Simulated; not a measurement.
# Two structures of Mg: comparison of enthalpies under pressure

At what pressure does Mg change structure? The task is a comparison of enthalpies under pressure, for two structures of Mg.

All numbers are computed with the Python package of the program. Level of theory: DFT PBEsol, plane waves, PAW.

## (1) Starting point

Mg Fm-3m: Symmetry: Fm-3m, No. 225, cubic system. Conventional cell: a = 4.530 Å, b = 4.530 Å, c = 4.530 Å, α = 90.00°, β = 90.00°, γ = 90.00°. Mg (site symmetry m-3m) has 12 Mg at 3.20 Å as nearest neighbours.

Mg Fd-3m: It takes space group Fd-3m (No. 227, cubic). The conventional cell has a = 6.230 Å, b = 6.230 Å, c = 6.230 Å, α = 90.00°, β = 90.00°, γ = 90.00°. Mg (site symmetry -43m) has 4 Mg at 2.70 Å as nearest neighbours.

No structure file is read: the coordinates are typed or built in the script.

## (2) Script

The input, mg.py:

```python
# -*- coding: utf-8 -*-
'''Pressure at which two phases of Mg cross.'''

from dataclasses import dataclass

import dft
import numpy as np
import pandas as pd


@dataclass
class Settings:
    functional: str = 'pbesol'
    tolerance: float = 1e-08
    k_spacing: float = 0.39
    filling: str = 'cold'
    width_ev: float = 0.1


opts = Settings()


def fcc(A, a):
    return (
        dft.Lattice.fcc(a)
        .space_group(225)
        .atom(A, [0, 0, 0])
        .primitive()
    )


def diamond(A, a):
    return dft.Crystal.diamond(A, a=a)


def run_phase(name, crystal, pressure=0.0):
    calc = (
        crystal.calculation()
        .functional(opts.functional)
        .basis(20 * dft.Ha)
        .scf(tolerance=opts.tolerance)
        .kpoints(spacing=opts.k_spacing)
        .occupations(opts.filling, width=opts.width_ev)
    )
    calc = calc.relax(force_tolerance=0.01, max_steps=40, cell=True, pressure=pressure)
    return calc.run()


def volume_per_atom(outcome):
    return abs(np.linalg.det(outcome.lattice.cell_ang)) / len(outcome.lattice.sites)

phases = {}
phases['fcc'] = fcc('Mg', 4.53)
phases['diamond'] = diamond('Mg', 6.23)

# H = E + PV, with 1 eV per cubic angstrom equal to 160.2 GPa
pressures = [0, 20, 40, 60]
enthalpy, volume = {name: [] for name in phases}, {name: [] for name in phases}
for p in pressures:
    for name, crystal in phases.items():
        o = run_phase(name, crystal, pressure=p)
        volume[name].append(volume_per_atom(o))
        enthalpy[name].append(o.report['energy_sigma0_ev'] / len(o.lattice.sites) + p * volume[name][-1] / 160.21766)
gap = np.array(enthalpy['diamond']) - np.array(enthalpy['fcc'])
rows = [(p, va, vb, 1000 * d) for p, va, vb, d in zip(pressures, volume['fcc'], volume['diamond'], gap)]
print(pd.DataFrame(rows, columns=['P (GPa)', 'V fcc (A^3/atom)', 'V diamond (A^3/atom)', 'H(diamond) - H(fcc) (meV/atom)']).round(4).to_string(index=False))
crossings = [p0 - g0 * (p1 - p0) / (g1 - g0) for p0, p1, g0, g1 in zip(pressures, pressures[1:], gap, gap[1:]) if g0 * g1 < 0]
print('crossing near', [round(float(p), 1) for p in crossings], 'GPa') if crossings else print('no crossing in this range')
```

## (3) The run

The run is started by

```
> python mg.py
```

What it wrote:

```text
DeckWarning: relax.cell: scf.convergence.dr2_threshold = 1e-8 eV is looser than the 1e-10 eV advised for a relaxation that steers and ends on the stress (1e-10 eV for each atom of the cell: 1). What an SCF threshold leaves in a stress goes as its square root, and in the free energy as the threshold itself, and one [...]
DeckWarning: relax.cell: scf.convergence.dr2_threshold = 1e-8 eV is looser than the 2e-10 eV advised for a relaxation that steers and ends on the stress (1e-10 eV for each atom of the cell: 2). What an SCF threshold leaves in a stress goes as its square root, and in the free energy as the threshold itself, and one [...]
 P (GPa)  V fcc (A^3/atom)  V diamond (A^3/atom)  H(diamond) - H(fcc) (meV/atom)
       0           22.6610               38.5647                        840.4693
      20           16.7742               22.1250                       1897.7131
      40           14.4249               17.8612                       2429.6245
      60           12.9952               15.4661                       2793.0682
no crossing in this range
```

(Warnings from the package without file and line, shortened.)

It took 22 s on 1 thread of Intel Xeon Platinum 8375C at 2.90GHz (Ice Lake), shared host; peak memory 0.47 GiB.

## (4) The runs side by side

The 8 runs, in the order started:

```
run        system  space group at the end  pressure asked (GPa)  energy from run 1 (meV/atom)  final volume (Å³/atom)  pressure (GPa)  SCF cycles in all  CPU time (s)
  1   Mg (1 atom)                   Fm-3m                     0                          0.00                   22.66            0.01                 13           1.1
  2  Mg (2 atoms)                   Fd-3m                     0                        840.47                   38.56            0.01                 24             3
  3   Mg (1 atom)                   Fm-3m                    20                        287.31                   16.77           19.99                 24           1.8
  4  Mg (2 atoms)                   Fd-3m                    20                       1517.09                   22.12           20.04                 21           2.4
  5   Mg (1 atom)                   Fm-3m                    40                        712.47                   14.42           40.00                 28             2
  6  Mg (2 atoms)                   Fd-3m                    40                       2284.19                   17.86           40.00                 33           3.3
  7   Mg (1 atom)                   Fm-3m                    60                       1152.71                   13.00           60.00                 36           2.4
  8  Mg (2 atoms)                   Fd-3m                    60                       3020.42                   15.47           60.00                 38           3.9
```

Energies are extrapolated to zero smearing width, as in the script. 

Enthalpy H = E + pV of the second structure less the first:

```
pressure (GPa)  ΔH (meV/atom)
             0          840.5
            20         1897.7
            40         2429.6
            60         2793.1
```

## (5) How the relaxation of run 2 went

The steps of the relaxation:

| step | energy from step 1 (eV/cell) | largest force component (eV/Å) | pressure (GPa) | volume (Å³) |
| --- | --- | --- | --- | --- |
| 1 | 0.0000 | 0.0000 | 5.19 | 60.45 |
| 2 | -0.1869 | 0.0000 | 1.63 | 69.73 |
| 3 | -0.2191 | 0.0000 | 0.40 | 74.99 |
| 4 | -0.2216 | 0.0000 | 0.05 | 76.86 |
| 5 | -0.2217 | 0.0000 | 0.00 | 77.13 |
| 6 | -0.2218 | 0.0000 | 0.01 | 77.13 |

Step 1 is the start. Step 6 repeats the geometry before it on a plane-wave basis chosen anew for that cell, so its energy need not be comparable with the rows above.

Lengths and angles in the start's conventional setting:

«Before» is this run's own start.

|  | before | after | change |
| --- | --- | --- | --- |
| a (Å) | 6.230 | 6.757 | +8.5 % |
| b (Å) | 6.230 | 6.757 | +8.5 % |
| c (Å) | 6.230 | 6.757 | +8.5 % |
| volume (Å³/atom) | 30.23 | 38.56 | +27.6 % |
| shortest distance (Å) | 2.698 | 2.926 | +8.5 % |
| space group (0.01 Å) | Fd-3m | Fd-3m | same |

Forces and stress were held to the start's 48 operations: a distortion of lower symmetry was not tested.

## (6) The relaxation of run 3, step by step

Relaxation path:

| step | E - E(step 1) (eV/cell) | largest force component (eV/Å) | pressure (GPa) | volume (Å³) |
| --- | --- | --- | --- | --- |
| 1 | 0.0000 | 0.0000 | -0.88 | 23.24 |
| 2 | 0.0427 | 0.0000 | 5.91 | 20.00 |
| 3 | 0.2493 | 0.0000 | 18.13 | 17.08 |
| 4 | 0.2940 | 0.0000 | 20.39 | 16.71 |
| 5 | 0.2861 | 0.0000 | 19.99 | 16.77 |
| 6 | 0.2862 | 0.0000 | 19.99 | 16.77 |

Step 1 is the start. Step 6 repeats the geometry before it on a plane-wave basis chosen anew for that cell, so its energy need not be comparable with the rows above.

Lengths and angles in the start's conventional setting:

«Before» is this run's own start.

|  | before | after | change |
| --- | --- | --- | --- |
| a (Å) | 4.530 | 4.064 | -10.3 % |
| b (Å) | 4.530 | 4.064 | -10.3 % |
| c (Å) | 4.530 | 4.064 | -10.3 % |
| volume (Å³/atom) | 23.24 | 16.77 | -27.8 % |
| shortest distance (Å) | 3.203 | 2.873 | -10.3 % |
| space group (0.01 Å) | Fm-3m | Fm-3m | same |

The run keeps the 48 symmetry operations of the start, so it could not have lowered the symmetry.

Under a set pressure the enthalpy E + pV is minimised, so E itself may rise.

## (7) Summary of results

```
                  quantity              value
             runs compared                  8
crossing of the enthalpies  none in the range
```

**Reading.** The first structure (Fm-3m) stays lower over the whole range, and pressure widens its lead. In run 2, over 4 moves the cell grew by 27.6 % in volume, and the space group stayed Fd-3m. In run 3, the volume shrank by 27.8 % over 4 moves under the 20 GPa asked, and the space group stayed Fm-3m. What to keep in mind:
- At a fixed pressure a relaxation lowers the enthalpy F + PV, while F alone can rise.
- For the metals among these cells the mesh is coarse, so their volumes and pressures are rough.
- Only these two structures are compared, at zero temperature and with their symmetry kept; either may be hypothetical, and another phase may be lower than both. Differences under about 40 meV an atom lie within the error of mesh and functional.
- The cells are prototypes set up for this calculation and needn't exist.
